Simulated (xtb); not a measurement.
**C5H6 (SMILES C=CC1C=C1): GFN1-xTB**

What is the electronic atomisation energy of C5H6 at GFN1-xTB? 

The calculation is run with xtb 6.7.1.

5 further runs of the same task are left out: 5 set aside as unsound or not needed.

## Step 1: The system as given

C5H6: 11 atoms, total charge 0, spin state singlet. SMILES: `C=CC1C=C1`. The coordinates come from a GFN2-xTB relaxation. This is one conformer, not always the lowest.

Bond lengths: C1–C2 1.323 Å, C2–C3 1.471 Å, C3–C4 1.511 Å, C3–C5 1.511 Å, C4–C5 1.295 Å, C1–H6 1.078 Å, C1–H7 1.076 Å, C2–H8 1.083 Å, C3–H9 1.088 Å, C4–H10 1.062 Å, C5–H11 1.062 Å. Some angles: C1–C2–C3 124.3°, C2–C3–C4 120.2°, C2–C3–C5 120.1°, C4–C3–C5 50.8°, C3–C4–C5 64.6°, C3–C5–C4 64.6°, C1–C2–H8 120.4°, C3–C2–H8 115.3°, C2–C1–H6 121.5°, C2–C1–H7 122.2°.

## Step 2: Energy and forces at GFN1-xTB

.CHRG reads:

```
0
```

.UHF reads:

```
0
```

mol.xyz reads:

```xyz
11
start
C     -0.69617000     1.52601000     1.10457000
C     -0.37814000     0.29828000     0.72761000
C      0.25764000    -0.03618000    -0.55571000
C      0.00908000    -1.38040000    -1.19901000
C      1.17614000    -1.23128000    -0.65726000
H     -0.50234000     2.37694000     0.47207000
H     -1.16057000     1.73205000     2.05335000
H     -0.58139000    -0.54485000     1.37669000
H      0.44610000     0.82232000    -1.19722000
H     -0.70791000    -1.96105000    -1.72400000
H      2.13756000    -1.60184000    -0.40109000
```

Run with:

```bash
$ xtb mol.xyz --gfn 1 --grad > xtb.out
```

Log:

```text
* xtb version 6.7.1
[...]
          :  # basis functions                  32          :
[...]
          :  # electrons                        26          :
[...]
          :  Hamiltonian                  GFN1-xTB          :
[...]
          :  net charge                          0          :
          :  unpaired electrons                  0          :
[...]
   *** convergence criteria satisfied after 9 iterations ***
[...]
         ::                     SUMMARY                     ::
         :::::::::::::::::::::::::::::::::::::::::::::::::::::
         :: total energy             -13.671913237853 Eh    ::
         :: gradient norm              0.013534182258 Eh/a0 ::
         :: HOMO-LUMO gap              4.493940332070 eV    ::
         ::.................................................::
         :: SCC energy               -13.936157877096 Eh    ::
         :: -> electrostatic           0.001076150431 Eh    ::
         :: repulsion energy           0.267628953831 Eh    ::
         :: dispersion energy         -0.003384314588 Eh    ::
         :: halogen bond corr.         0.000000000000 Eh    ::
         :: add. restraining           0.000000000000 Eh    ::
         :: total charge               0.000000000000 e     ::
         :::::::::::::::::::::::::::::::::::::::::::::::::::::
[...]
        13        2.0000           -0.4151257             -11.2961 (HOMO)
        14                         -0.2499764              -6.8022 (LUMO)
[...]
     #   Z sym  total        # sym  WBO       # sym  WBO       # sym  WBO
 ---------------------------------------------------------------------------
     1   6 C    3.995 --     2 C    1.938     7 H    0.980     6 H    0.979
     2   6 C    3.995 --     1 C    1.938     3 C    1.058     8 H    0.972
     3   6 C    3.918 --     2 C    1.058     9 H    0.973     4 C    0.914
                             5 C    0.914
     4   6 C    3.960 --     5 C    2.003    10 H    0.972     3 C    0.914
     5   6 C    3.960 --     4 C    2.003    11 H    0.972     3 C    0.914
     6   1 H    1.004 --     1 C    0.979
     7   1 H    1.006 --     1 C    0.980
     8   1 H    1.005 --     2 C    0.972
     9   1 H    1.008 --     3 C    0.973
    10   1 H    0.998 --     4 C    0.972
    11   1 H    0.998 --     5 C    0.972
 ---------------------------------------------------------------------------
[...]
          | TOTAL ENERGY              -13.671913237853 Eh   |
          | GRADIENT NORM               0.013534182258 Eh/α |
          | HOMO-LUMO GAP               4.493940332070 eV   |
           -------------------------------------------------
[...]
```

Standard error:

```text
normal termination of xtb
```

Wall time 0.029 s (1 thread of Intel Xeon 6975P-C (Granite Rapids), shared host).

## Step 3: The C atom: a single-point energy at GFN1-xTB

xtb.inp reads:

```
$chrg 0
$spin 2
$end
```

mol.xyz reads:

```xyz
1

C      0.000000     0.000000     0.000000
```

Run the same way, it converges to -1.73932 Eh (log not shown).

## Step 4: The H atom: a single-point energy at GFN1-xTB

geom.xyz reads:

```xyz
1

H      0.000000     0.000000     0.000000
```

Run the same way, it converges to -0.40143 Eh (log not shown).

## Step 5: What came out

At GFN1-xTB:

```
                           quantity         value
             molecule: total energy  -13.67191 Eh
            molecule: dipole moment        1.00 D
              molecule: HOMO energy     -11.30 eV
              molecule: LUMO energy      -6.80 eV
            molecule: HOMO–LUMO gap       4.49 eV
        molecule: dispersion energy  -8.89 kJ/mol
 molecule: largest force on an atom    0.271 eV/Å
               C atom: total energy   -1.73932 Eh
              C atom: dipole moment        0.00 D
C atom: HOMO energy (partly filled)     -10.05 eV
                C atom: LUMO energy     -10.05 eV
               H atom: total energy   -0.40143 Eh
              H atom: dipole moment        0.00 D
H atom: HOMO energy (partly filled)     -10.92 eV
      electronic atomisation energy     69.844 eV
```

**Reading.** The method runs without spin polarisation, so open shells lack the exchange term that lowers high spin: such energies come out too high. The largest force (molecule) is 0.27 eV/Å: the shape isn't a stationary point for this species at this level. Taking the molecule apart into free atoms costs 69.84 eV (1611 kcal/mol), before zero-point energy and without spin-orbit coupling. Tight-binding and semi-empirical models aren't fitted to free atoms, so this value can be far from the true one. Mulliken charges (molecule) run from -0.10 on C1 to +0.05 on H10.
